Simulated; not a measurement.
## CH₇GeNSi, SMILES [GeH3][SiH]1CN1: a ladder of methods at one geometry, step by step

Program: the Python package of the program (0.2.0).

Run as a notebook:

**Cell 1**
```python
from pathlib import Path

import dft as az
import numpy as np
```

**Cell 2**
```python
GEOMETRY = """
Ge   -1.05520    1.52140   -0.31120
Si    0.30080   -0.23240   -0.69880
C     1.17080   -0.82800    0.76150
N     0.03860   -1.50790    0.57050
H    -0.90300    2.61390   -1.45890
H    -0.77140    2.21380    1.05160
H    -2.54720    1.07800   -0.32170
H     0.40210   -0.87940   -2.01400
H     1.17060   -0.14140    1.70010
H     2.10150   -1.45640    0.59890
H     0.15780   -2.43870    0.14260
"""
```

**Cell 3**
```python
mol = az.Crystal.molecule()
for line in GEOMETRY.strip().splitlines():
    symbol, *xyz = line.split()
    mol = mol.atom(symbol, [float(v) for v in xyz])

setup = mol.calculation().basis(gaussian="def2-SVP").scf(lower_state_search="light")

print("functional    E (Ha)        dipole (D)   HOMO (eV)  LUMO (eV)")
for name in ["blyp", "pbe", "hf", "r2scan0", "hse06"]:
    data = setup.functional(name).forces().orbitals().run(runs_dir="runs").report
    lines = Path(data["orbitals_path"]).read_text().splitlines()
    field_of = lambda key: [line.split("=")[1].strip() for line in lines if line.startswith(key)]
    orbitals = [(27.211386 * float(e), s, float(n)) for e, s, n in zip(field_of("Ene="), field_of("Spin="), field_of("Occup="))]
    homo = max(e for e, _, n in orbitals if n > 0.5)
    lumo = min(e for e, _, n in orbitals if n < 0.5)
    dipole = 4.803205 * np.linalg.norm(data["charge_distribution"]["dipole_moment_e_ang"])
    print(f"{name:10s} {data['free_energy_ev'] / 27.211386246:14.6f} {dipole:9.3f} {homo:11.3f} {lumo:10.3f}")
```
Output:
```text
functional    E (Ha)        dipole (D)   HOMO (eV)  LUMO (eV)
blyp         -2463.058013     1.637      -4.779     -1.154
pbe          -2462.475464     1.615      -4.959     -1.305
hf           -2460.176423     2.018      -8.774      2.659
r2scan0      -2462.945218     1.740      -6.312     -0.462
hse06        -2462.560439     1.697      -5.750     -0.897
```

Notes:
- These settings explore the input space; basis and method may be short of convergence.
- The geometry is a force-field or estimated start, not a minimum of this method, and the basis set is short of its limit. A lower total doesn't mark the better method: functionals have no common bound, and MP2 and coupled cluster aren't variational.
- Levels such as HOMO and LUMO are orbital energies: with these approximate functionals they aren't the ionisation energy and electron affinity, and their gap isn't the fundamental gap.
- hse06 follows the composition of plane-wave codes, whose totals differ by tens of mHa, up to about 0.1 Ha, from the form usual in Gaussian-basis programs (wpbeh).
- Timing: 29 s on 1 thread of Arm Neoverse V1, on a shared host, peak memory 0.35 GiB.

(Lines on the test bed's own set-up are left out of the output.)
